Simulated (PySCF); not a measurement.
# F₄H₆HfN₂: NMR shieldings

Aim: compute the NMR shieldings of F₄H₆HfN₂ (`[NH3]->[Hf](<-[NH3])([F])([F])([F])[F]`).

Computed with PySCF 2.14.0 and routines of our own; the level stands in each step. Atoms count from 0.

## 1. The starting structure

13 atoms, charge 0, multiplicity 1; geometry from: GFN2-xTB.

## 2. Relaxing the molecule at PBE0-D3(BJ)/def2-SVP

The job: settings as JSON, then the geometry in Å.

```
{"job": {"xc": "PBE0", "basis": "def2-SVP", "d3": "d3bj", "grid": 1, "maxiter": 30, "shake": 0.03, "kind": "geom"}, "charge": 0, "multiplicity": 1}
Hf     0.278230    -0.045570    -0.001920
N     -0.074780    -0.041320     2.281040
H     -0.652350     0.771370     2.586100
H      0.952230    -0.048240     2.737570
H     -0.585460    -0.902470     2.458910
N     -0.063200     0.021450    -2.307950
H      0.270370     0.836170    -2.807390
H     -1.022270     0.034340    -2.211540
H      0.217850    -0.818760    -2.746780
F      1.989700     0.016400     0.608390
F     -1.689230     0.040970     0.172530
F      0.272880     1.868110    -0.378870
F      0.136680    -1.784560    -0.367890
```

On the command line:

```bash
OMP_NUM_THREADS=1 python heavy_run.py task.json out
```

The driver reads the jobs from task.json and runs them one after another.

Log:

```text
step   0  E = -559.94794523  max force = 0.125885
step   1  E = -559.99204472  max force = 0.014208
step   2  E = -559.99420962  max force = 0.014467
step   3  E = -559.99455076  max force = 0.014263
step   4  E = -559.99623007  max force = 0.005966
step   5  E = -559.99646012  max force = 0.002694
step   6  E = -559.99666943  max force = 0.002974
step   7  E = -559.99680447  max force = 0.001323
step   8  E = -559.99686693  max force = 0.000925
step   9  E = -559.99687588  max force = 0.000407
optimisation converged
```

Run time: 2.4 min. Hardware: 1 thread of Arm Neoverse V1, shared host; peak memory 0.57 GiB.

The steps of the relaxation:

```tsv
step	energy from step 0 (eV)	largest force component (eV/Å)
0	0.0000	6.4733
1	-1.2000	0.7306
2	-1.2589	0.7439
3	-1.2682	0.7334
4	-1.3139	0.3068
5	-1.3202	0.1385
6	-1.3259	0.1529
7	-1.3295	0.0680
8	-1.3312	0.0476
9	-1.3315	0.0209
```

Distances of close pairs at the start and the end, largest changes first:

```tsv
bond	before (Å)	after (Å)	change (Å)
Hf0–H7	2.565	2.836	+0.271
Hf0–F12	1.783	1.957	+0.174
Hf0–F9	1.818	1.960	+0.142
N1–H3	1.124	1.021	-0.103
Hf0–N1	2.310	2.372	+0.062
N5–H7	0.964	1.022	+0.058
Hf0–N5	2.332	2.379	+0.047
N5–H8	0.989	1.020	+0.031
```

The final coordinates are the input of the step that follows.

```tsv
at the end point	value
rotational constants (GHz, main isotopes)	1.817, 1.401, 1.396
dipole moment (D)	1.53
```

## 3. NMR shieldings: PBE0/pcSseg-1 Hf:us-x2c-TZVPall-2c, spin–orbit

The job: settings as JSON, then the geometry in Å.

```
{"job": {"kind": "hnmr", "xc": "PBE0", "basis": {"default": "pcSseg-1", "Hf": "us-x2c-TZVPall-2c"}, "rel": "so"}, "charge": 0, "multiplicity": 1}
Hf     0.209805     0.005108     0.001571
N     -0.070835    -0.032148     2.356851
H     -0.622295     0.761052     2.687019
H      0.837808    -0.008985     2.822039
H     -0.565293    -0.870858     2.664434
N     -0.115642     0.013532    -2.354978
H      0.272540     0.835108    -2.818471
H     -1.126787     0.040764    -2.499340
H      0.228741    -0.829218    -2.815002
F      2.042853    -0.000547     0.694600
F     -1.735459     0.021226     0.257735
F      0.345836     1.896737    -0.479407
F      0.329379    -1.883882    -0.494850
```

Level: PBE0/pcSseg-1 Hf:us-x2c-TZVPall-2c GIAO NMR shielding, X2C with spin-orbit coupling, screened-nuclear two-electron part, Gaussian nuclei, gas phase.

Log:

```text
spin-free SCF
coarse grid: 55112 points
cycle   1  E = -15590.9254362641  dE = -6.329e-01  |g| = 1.510e+00  |ddm| = 4.514e+00
cycle   2  E = -15589.8762633550  dE =  1.049e+00  |g| = 3.020e+00  |ddm| = 2.179e+00
cycle   3  E = -15591.2311707059  dE = -1.355e+00  |g| = 2.305e-01  |ddm| = 1.581e+00
cycle   4  E = -15591.2387328937  dE = -7.562e-03  |g| = 1.383e-01  |ddm| = 2.759e-01
cycle   5  E = -15591.2415093744  dE = -2.776e-03  |g| = 2.568e-02  |ddm| = 8.132e-02
cycle   6  E = -15591.2416377485  dE = -1.284e-04  |g| = 8.506e-03  |ddm| = 2.253e-02
cycle   7  E = -15591.2416465097  dE = -8.761e-06  |g| = 1.546e-03  |ddm| = 4.477e-03
final grid: 116008 points
cycle   8  E = -15591.2279958181  dE = -9.506e-06  |g| = 2.481e-03  |ddm| = 2.555e-03
cycle   9  E = -15591.2279940398  dE =  1.778e-06  |g| = 4.230e-03  |ddm| = 3.189e-03
cycle  10  E = -15591.2279967238  dE = -2.684e-06  |g| = 1.397e-04  |ddm| = 2.034e-03
cycle  11  E = -15591.2279967256  dE = -1.852e-09  |g| = 9.011e-05  |ddm| = 1.235e-04
converged SCF energy = -15591.2279967256
two-component SCF
cycle   1  E = -15585.0557381391  dE = -1.559e+04  |FDS-SDF| = 2.835e+02
cycle   2  E = -15601.0429096939  dE = -1.599e+01  |FDS-SDF| = 1.219e+00
cycle   3  E = -15601.0456114809  dE = -2.702e-03  |FDS-SDF| = 5.437e-02
cycle   4  E = -15601.0456264710  dE = -1.499e-05  |FDS-SDF| = 2.994e-02
cycle   5  E = -15601.0456527593  dE = -2.629e-05  |FDS-SDF| = 8.634e-03
cycle   6  E = -15601.0456587584  dE = -5.999e-06  |FDS-SDF| = 2.425e-03
cycle   7  E = -15601.0456596250  dE = -8.666e-07  |FDS-SDF| = 4.011e-04
cycle   8  E = -15601.0456596598  dE = -3.478e-08  |FDS-SDF| = 1.009e-04
cycle   9  E = -15601.0456596628  dE = -3.027e-09  |FDS-SDF| = 5.132e-05
converged, E = -15601.0456596628

Field gradients (au) and densities at the nuclei (bohr^-3)
atom        Vxx        Vyy        Vzz        centre      nuclear mean
  0 Hf    -1.8790    -2.3641     4.2431    1178386.305    1119020.853
  1 N      0.3046     0.3619    -0.6665        185.657        185.656
  2 H     -0.1703    -0.2038     0.3741          0.361          0.361
  3 H     -0.1636    -0.2053     0.3689          0.359          0.359
  4 H     -0.1705    -0.2035     0.3740          0.361          0.361
  5 N      0.3217     0.3505    -0.6722        185.658        185.657
  6 H     -0.1678    -0.2070     0.3749          0.361          0.361
  7 H     -0.1683    -0.2026     0.3709          0.360          0.360
  8 H     -0.1675    -0.2072     0.3747          0.361          0.361
  9 F     -0.1273    -0.2638     0.3911        407.098        407.097
 10 F     -0.1860    -0.1996     0.3856        407.088        407.087
 11 F     -0.1130    -0.2777     0.3907        407.102        407.101
 12 F     -0.1157    -0.2725     0.3882        407.102        407.101
without picture change
  0 Hf                           4.5377                   3015075.139

Core orbital energies (eV)
atom   shell        mean    spread
  0 Hf 1s       -65214.207   0.000
  0 Hf 2s       -11185.792   0.000
  0 Hf 3s        -2563.729   0.000
  0 Hf 4s         -523.772   0.000
  0 Hf 5s          -70.654   0.000
  0 Hf 2p1/2    -10677.501   0.000
  0 Hf 2p3/2     -9488.797   0.007
  0 Hf 3p1/2     -2338.801   0.000
  0 Hf 3p3/2     -2082.455   0.008
  0 Hf 4p1/2      -431.264   0.000
  0 Hf 4p3/2      -372.448   0.039
  0 Hf 5p1/2       -43.805   0.000
  0 Hf 5p3/2       -36.102   0.050
  0 Hf 3d3/2     -1703.229   0.008
  0 Hf 3d5/2     -1647.655   0.011
  0 Hf 4d3/2      -220.380   0.041
  0 Hf 4d5/2      -209.499   0.055
  0 Hf 4f5/2       -20.656   0.059
  0 Hf 4f7/2       -18.955   0.079

Shielding tensors (ppm)
atom      isotropic    diamagn.    paramagn.     s11        s22        s33       span
  0 Hf     8345.84     7510.74      835.11    7862.50    8547.93    8627.10     764.60
  1 N       222.90      317.90      -95.01     212.28     225.06     231.34      19.06
  2 H        29.56       29.06        0.51      23.63      25.85      39.21      15.58
  3 H        29.02       28.70        0.32      21.92      26.37      38.76      16.84
  4 H        29.56       29.04        0.52      23.71      25.80      39.18      15.48
  5 N       223.09      318.00      -94.91     215.66     218.83     234.76      19.10
  6 H        29.41       28.77        0.64      22.80      26.16      39.27      16.47
  7 H        29.41       29.40        0.01      23.31      26.42      38.48      15.17
  8 H        29.40       28.83        0.57      22.75      26.22      39.23      16.48
  9 F       112.38      476.90     -364.52     -47.83       5.63     379.35     427.18
 10 F       132.92      477.17     -344.25       5.94      17.23     375.59     369.64
 11 F       115.74      477.28     -361.54     -52.29      17.30     382.20     434.49
 12 F       116.37      477.29     -360.92     -50.00      17.26     381.84     431.84
```

It took 10 min on 1 thread of Arm Neoverse V1, shared host; peak memory 1.8 GiB.

Key values:

```tsv
quantity	value
energy from spin-orbit coupling	-9.8177 Eh
```

The fields below are evaluated on a grid from the run's orbitals.

Frontier orbitals at PBE0/us-x2c-TZVPall-2c+pcSseg-1, with the share of their density that lies nearest to each atom:

```tsv
orbital	energy (eV)	lies on
HOMO	-9.64	N5 21 %; N1 15 %; F10, F11, F12 about 14 % each
LUMO	-0.15	H2, H3, H4 about 13 % each; Hf0 9 %; H6, H7, H8 about 7 % each
```

ELF in a plane through or near 7 of the atoms.

Ten even steps from ' ' (0.00) to '@' (0.99):
```
                                                        
                                                        
                                                        
                      ....::..                          
                    ..--++++++::..                      
                    --##%%%%%%**--    ==**==            
                    ::##%%--%%##--  ::@@@@@@++          
          ..::::::    ++##%%##==..  **@@@@@@##          
        ..--**##**##--  ..::--..  ==##@@@@%%==..        
        ..--**--==%%##..======++..**@@::==**--..        
        ::**%%##++@@++::++++##++::**@@--++##==..        
        ++@@@@@@%%++....==--==++..--%%****++::          
        ++@@@@@@--  --**==....      ::....              
          ++**--  ::######%%==                          
                  ==%%++--%%**::                        
                  --**##%%**==..                        
                  ..--====--..                          
                      ....                              
                                                        
                                                        
```
The map spans 10.9 Å across and 9.2 Å up, centred on the molecule. Atoms in the plane (x, y in Å): Hf0 (0.0, -0.2), N1 (-2.4, 0.1), H3 (-2.8, -0.8), N5 (2.4, 0.1), H7 (2.5, 1.1), F9 (-0.8, -2.0), F10 (-0.2, 1.7).

On the surface of density 0.002 e/bohr³ the electrostatic potential runs from -1.81 V near F9 to 2.28 V near H4.

## 4. NMR shieldings: PBE0/pcSseg-1 Hf:us-x2c-TZVPall-2c, spin-free

Settings changed since step 3:

```diff
@@ -1,2 +1,2 @@
-{"job": {"kind": "hnmr", "xc": "PBE0", "basis": {"default": "pcSseg-1", "Hf": "us-x2c-TZVPall-2c"}, "rel": "so"}, "charge": 0, "multiplicity": 1}
+{"job": {"kind": "hnmr", "xc": "PBE0", "basis": {"default": "pcSseg-1", "Hf": "us-x2c-TZVPall-2c"}, "rel": "sf"}, "charge": 0, "multiplicity": 1}
 Hf     0.209805     0.005108     0.001571
```

With the program's defaults for keys left out, this is: PBE0/pcSseg-1 Hf:us-x2c-TZVPall-2c GIAO NMR shielding, spin-free X2C, Gaussian nuclei, gas phase.

Log:

```text
spin-free SCF
coarse grid: 55112 points
cycle   1  E = -15590.9254362641  dE = -6.329e-01  |g| = 1.510e+00  |ddm| = 4.514e+00
cycle   2  E = -15589.8762633550  dE =  1.049e+00  |g| = 3.020e+00  |ddm| = 2.179e+00
cycle   3  E = -15591.2311707059  dE = -1.355e+00  |g| = 2.305e-01  |ddm| = 1.581e+00
cycle   4  E = -15591.2387328937  dE = -7.562e-03  |g| = 1.383e-01  |ddm| = 2.759e-01
cycle   5  E = -15591.2415093744  dE = -2.776e-03  |g| = 2.568e-02  |ddm| = 8.132e-02
cycle   6  E = -15591.2416377485  dE = -1.284e-04  |g| = 8.506e-03  |ddm| = 2.253e-02
cycle   7  E = -15591.2416465097  dE = -8.761e-06  |g| = 1.546e-03  |ddm| = 4.477e-03
final grid: 116008 points
cycle   8  E = -15591.2279958181  dE = -9.506e-06  |g| = 2.481e-03  |ddm| = 2.555e-03
cycle   9  E = -15591.2279940398  dE =  1.778e-06  |g| = 4.230e-03  |ddm| = 3.189e-03
cycle  10  E = -15591.2279967238  dE = -2.684e-06  |g| = 1.397e-04  |ddm| = 2.034e-03
cycle  11  E = -15591.2279967256  dE = -1.852e-09  |g| = 9.011e-05  |ddm| = 1.235e-04
converged SCF energy = -15591.2279967256
check of the scalar solution
cycle   1  E = -15591.2279967260  dE = -1.559e+04  |FDS-SDF| = 1.066e+01
cycle   2  E = -15591.2294047545  dE = -1.408e-03  |FDS-SDF| = 9.626e-03
cycle   3  E = -15591.2294047545  dE =  1.455e-11  |FDS-SDF| = 1.358e-04
cycle   4  E = -15591.2294047525  dE =  1.968e-09  |FDS-SDF| = 1.785e-04
cycle   5  E = -15591.2294047576  dE = -5.035e-09  |FDS-SDF| = 1.354e-05
converged, E = -15591.2294047576

Field gradients (au) and densities at the nuclei (bohr^-3)
atom        Vxx        Vyy        Vzz        centre      nuclear mean
  0 Hf    -1.8177    -2.2870     4.1048    1173340.909    1114042.984
  1 N      0.3049     0.3623    -0.6672        185.656        185.656
  2 H     -0.1703    -0.2038     0.3741          0.361          0.361
  3 H     -0.1636    -0.2053     0.3689          0.359          0.359
  4 H     -0.1705    -0.2035     0.3740          0.361          0.361
  5 N      0.3220     0.3508    -0.6728        185.657        185.657
  6 H     -0.1678    -0.2070     0.3749          0.361          0.361
  7 H     -0.1683    -0.2026     0.3709          0.360          0.360
  8 H     -0.1675    -0.2072     0.3747          0.361          0.361
  9 F     -0.1234    -0.2606     0.3841        407.096        407.095
 10 F     -0.1826    -0.1964     0.3790        407.086        407.085
 11 F     -0.1092    -0.2746     0.3839        407.101        407.100
 12 F     -0.1120    -0.2694     0.3814        407.100        407.099
without picture change
  0 Hf                           4.5984                   3015448.355

Core orbital energies (eV)
atom   shell        mean    spread
  0 Hf 1s       -65225.390   0.000
  0 Hf 2s       -11188.400   0.000
  0 Hf 3s        -2564.534   0.000
  0 Hf 4s         -523.986   0.000
  0 Hf 5s          -70.684   0.000
  0 Hf 2p        -9852.809   0.010
  0 Hf 3p        -2161.596   0.013
  0 Hf 4p         -390.540   0.060
  0 Hf 5p          -38.427   0.049
  0 Hf 3d        -1670.165   0.015
  0 Hf 4d         -213.895   0.063
  0 Hf 4f          -19.738   0.084

Shielding tensors (ppm)
atom      isotropic    diamagn.    paramagn.     s11        s22        s33       span
  0 Hf     5152.78     8556.97    -3404.19    4723.38    5326.31    5408.64     685.26
  1 N       229.11      317.64      -88.52     223.52     226.71     237.11      13.59
  2 H        29.51       29.06        0.45      23.58      25.74      39.20      15.62
  3 H        29.00       28.69        0.30      21.91      26.27      38.80      16.89
  4 H        29.50       29.05        0.46      23.65      25.69      39.18      15.53
  5 N       228.91      317.76      -88.85     220.30     230.65     235.77      15.47
  6 H        29.38       28.77        0.61      22.81      26.06      39.27      16.46
  7 H        29.32       29.40       -0.07      23.19      26.32      38.46      15.26
  8 H        29.37       28.83        0.54      22.76      26.12      39.24      16.48
  9 F       115.18      476.94     -361.76     -40.93      11.90     374.57     415.50
 10 F       135.14      477.19     -342.05      12.00      21.70     371.72     359.72
 11 F       118.53      477.29     -358.76     -45.31      23.19     377.71     423.03
 12 F       119.16      477.30     -358.14     -43.06      23.16     377.39     420.46
```

Wall time 2.2 min (1 thread of Arm Neoverse V1, shared host); peak memory 1.4 GiB.

## 5. Shieldings side by side

```tsv
run	Hf0	N1	N5	F9	F12	F11	F10	time
step 3, PBE0/pcSseg-1 Hf:us-x2c-TZVPall-2c, spin–orbit	8345.8	222.9	223.1	112.4	116.4	115.7	132.9	10 min
step 4, PBE0/pcSseg-1 Hf:us-x2c-TZVPall-2c, spin-free	5152.8	229.1	228.9	115.2	119.2	118.5	135.1	2.2 min
```

## 6. What came out

```
                                                                                quantity                                                              value
                                                    rotational constants (main isotopes)                                               1.82, 1.40, 1.40 GHz
energy from spin-orbit coupling (step 3, PBE0/pcSseg-1 Hf:us-x2c-TZVPall-2c, spin–orbit)                                                         -9.8177 Eh
                     shieldings (step 3, PBE0/pcSseg-1 Hf:us-x2c-TZVPall-2c, spin–orbit)  N1 222.9, N5 223.1, F9 112.4, F10 132.9, F11 115.7, F12 116.4 ppm
                                                   surface potential, least and greatest                                                 -1.81 V and 2.28 V
                      shieldings (step 4, PBE0/pcSseg-1 Hf:us-x2c-TZVPall-2c, spin-free)  N1 229.1, N5 228.9, F9 115.2, F10 135.1, F11 118.5, F12 119.2 ppm
```

The start was shaken at random, so part of the energy gained undoes that. Relaxing lowered the energy by 1.331 eV in 9 steps; the close pair that moved most is Hf0–H7, from 2.565 to 2.836 Å. No frequency check was run at this level, so the end point may be a saddle. A contracted two-component basis is stiff near heavy nuclei, so the absolute shieldings of the heavy atoms from it are rough. In step 3, Hf0 has the widest tensor, 765 ppm. Hf0 moves most between the runs, by 3193 ppm; the labels say what changes from run to run.
